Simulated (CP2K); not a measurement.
# GFN2-xTB run of ZnSiH3O (SMILES [SiH3][O][Zn])

What is the energy difference between two shapes of ZnSiH3O at GFN2-xTB? 

The calculation is run with CP2K 2026.2.

5 further runs of the same task are left out: 1 that didn't finish, 4 set aside as unsound or not needed.

**1. Starting point**

The species is ZnSiH3O (6 atoms), meant as a doublet with charge 0. As SMILES, `[SiH3][O][Zn]`. The shape is that of a PBE0-D4/def2-TZVP optimisation.

Bond lengths: Si1–O2 1.622 Å, O2–Zn3 1.810 Å, Si1–H4 1.493 Å, Si1–H5 1.489 Å, Si1–H6 1.493 Å. Angles: Si1–O2–Zn3 143.1°, O2–Si1–H4 112.0°, O2–Si1–H5 109.6°, O2–Si1–H6 112.0°, H4–Si1–H5 108.0°, H4–Si1–H6 107.0°, H5–Si1–H6 108.0°.

**2. A single-point energy at GFN2-xTB**

File molecule.xyz:

```xyz
6

Si     0.155600     0.509800     0.020700
O      0.128100    -1.055700    -0.403800
Zn    -0.754100    -2.612600    -0.134500
H     -1.122100     1.204100    -0.319500
H      1.261400     1.202900    -0.696400
H      0.373300     0.687500     1.487400
```

File job.inp:

```
&global
  project job
  run_type ENERGY
  print_level MEDIUM
&end global
&force_eval
  method QUICKSTEP
  &dft
    charge 0
    multiplicity 2
    uks T
    &qs
      method XTB
      eps_default 1.0E-10
      &xtb
        gfn_type TBLITE
        &tblite
          method GFN2
        &end tblite
        check_atomic_charges F
      &end xtb
    &end qs
    # no periodic images
    &poisson
      periodic NONE
      poisson_solver ANALYTIC
    &end poisson
    &scf
      scf_guess ATOMIC
      eps_scf 1.0E-07
      max_scf 150
      added_mos 2
      &diagonalization
        algorithm STANDARD
      &end diagonalization
      &mixing
        method DIRECT_P_MIXING
        alpha 0.4
      &end mixing
      &smear ON
        method FERMI_DIRAC
        electronic_temperature [K] 300
      &end smear
    &end scf
    # extra output
    &print
      &moments
        periodic F
        reference COM
        max_moment 1
      &end moments
      &mo ON
        energies T
        occupation_numbers T
        ndigits 6
        &each
          qs_scf 0
        &end each
        add_last NUMERIC
      &end mo
      &hirshfeld OFF
      &end hirshfeld
    &end print
  &end dft
  # structure
  &subsys
    # box in angstrom
    &cell
      abc [angstrom] 12.4 13.8 12.2
      periodic NONE
    &end cell
    &topology
      coord_file_name molecule.xyz
      coord_file_format XYZ
      &center_coordinates
      &end center_coordinates
    &end topology
  &end subsys
&end force_eval
```

The run is started by

```bash
$ OMP_NUM_THREADS=1 cp2k.psmp -i job.inp > job.out 2>&1
```

The log of the run:

```text
CP2K| version string:                                       CP2K version 2026.2
[...]
 GLOBAL| Method name                                                        CP2K
[...]
 GLOBAL| Run type                                                         ENERGY
[...]
                             - Atoms:                                          6
[...]
                             - Spherical basis functions:                     20
[...]
 Number of electrons:                                                          8
[...]
  *** SCF run converged in    24 steps ***
[...]
  Fermi energy:                                                -0.36896431027810
[...]
 TB_DIPOLE| Moment [Debye]         -1.09685321      -1.62988448       0.41900139
 TB_DIPOLE| Derivative [a.u.]       0.00000000       0.00000000       0.00000000
[...]
 ENERGY| Total FORCE_EVAL ( QS ) energy [hartree]             -7.908093793376523
[...]
```

Run time: 0.5 s. Hardware: 1 thread of Arm Neoverse N1, shared host; peak memory 0.14 GiB.

**3. The distorted shape at the same level**

File molecule.xyz:

```xyz
6

Si     0.144397     0.468551     0.039851
O      0.072821    -0.976587    -0.443563
Zn    -0.744996    -2.684095    -0.160368
H     -1.220694     1.192657    -0.320861
H      1.218546     1.248876    -0.727006
H      0.365298     0.740230     1.536484
```

File mol.inp:

```
&GLOBAL
    PROJECT mol
    RUN_TYPE ENERGY
    PRINT_LEVEL MEDIUM
&END
&FORCE_EVAL
    METHOD QS
    &DFT
        CHARGE 0
        MULTIPLICITY 2
        UKS T
        &QS
            METHOD XTB
            EPS_DEFAULT 1.0E-10
            &XTB
                GFN_TYPE TBLITE
                &TBLITE
                    METHOD GFN2
                &END
                CHECK_ATOMIC_CHARGES F
            &END
        &END
        &POISSON
            PERIODIC NONE
            POISSON_SOLVER ANALYTIC
        &END
        &SCF
            SCF_GUESS ATOMIC
            EPS_SCF 1.0E-07
            MAX_SCF 150
            ADDED_MOS 2
            &DIAGONALIZATION
                ALGORITHM STANDARD
            &END
            &MIXING
                METHOD DIRECT_P_MIXING
                ALPHA 0.4
            &END
            &SMEAR ON
                METHOD FERMI_DIRAC
                ELECTRONIC_TEMPERATURE [K] 300
            &END
        &END
        &PRINT
            &MOMENTS
                PERIODIC F
                REFERENCE COM
                MAX_MOMENT 1
            &END
            &MO ON
                ENERGIES T
                OCCUPATION_NUMBERS T
                NDIGITS 6
                &EACH
                    QS_SCF 0
                &END
                ADD_LAST NUMERIC
            &END
            &HIRSHFELD OFF
            &END
        &END
    &END
    &SUBSYS
        &CELL
            ABC [angstrom] 12.4 13.9 12.3
            PERIODIC NONE
        &END
        &TOPOLOGY
            COORD_FILE_NAME molecule.xyz
            COORD_FILE_FORMAT XYZ
            &CENTER_COORDINATES
            &END
        &END
    &END
&END
```

The run is started by

```bash
$ OMP_NUM_THREADS=1 cp2k.psmp -i mol.inp -o mol.out
```

The log of the run:

```text
CP2K| version string:                                       CP2K version 2026.2
[...]
 GLOBAL| Method name                                                        CP2K
[...]
 GLOBAL| Run type                                                         ENERGY
[...]
                             - Atoms:                                          6
[...]
                             - Spherical basis functions:                     20
[...]
 Number of electrons:                                                          8
[...]
  *** SCF run converged in    29 steps ***
[...]
  Fermi energy:                                                -0.37748426797376
[...]
 TB_DIPOLE| Moment [Debye]         -0.63264367      -2.34270318       0.39853714
 TB_DIPOLE| Derivative [a.u.]       0.00000000       0.00000000       0.00000000
[...]
 ENERGY| Total FORCE_EVAL ( QS ) energy [hartree]             -7.899941527021710
[...]
```

Wall time 0.52 s (1 thread of Arm Neoverse N1, shared host); peak memory 0.14 GiB.

**4. What came out**

Level: GFN2-xTB.

| quantity | value |
| --- | --- |
| first shape: total energy | -7.90809 Eh |
| first shape: dipole moment (from atomic charges alone) | 2.01 D |
| first shape: HOMO energy (highest over α and β) | -10.27 eV |
| first shape: LUMO energy (lowest over α and β) | -9.81 eV |
| distorted shape: total energy | -7.89994 Eh |
| distorted shape: dipole moment (from atomic charges alone) | 2.46 D |
| distorted shape: HOMO energy (highest over α and β) | -10.49 eV |
| distorted shape: LUMO energy (lowest over α and β) | -10.06 eV |
| energy change with the atoms displaced | 0.222 eV |

With the atoms displaced the energy rises by 0.22 eV (21.4 kJ/mol). The first shape isn't relaxed at this level, so the change isn't measured from a minimum. The dipole (first shape) comes from point charges on the atoms alone, without atomic dipoles, so it is partial. The dipole (distorted shape) comes from point charges on the atoms alone, without atomic dipoles, so it is partial.
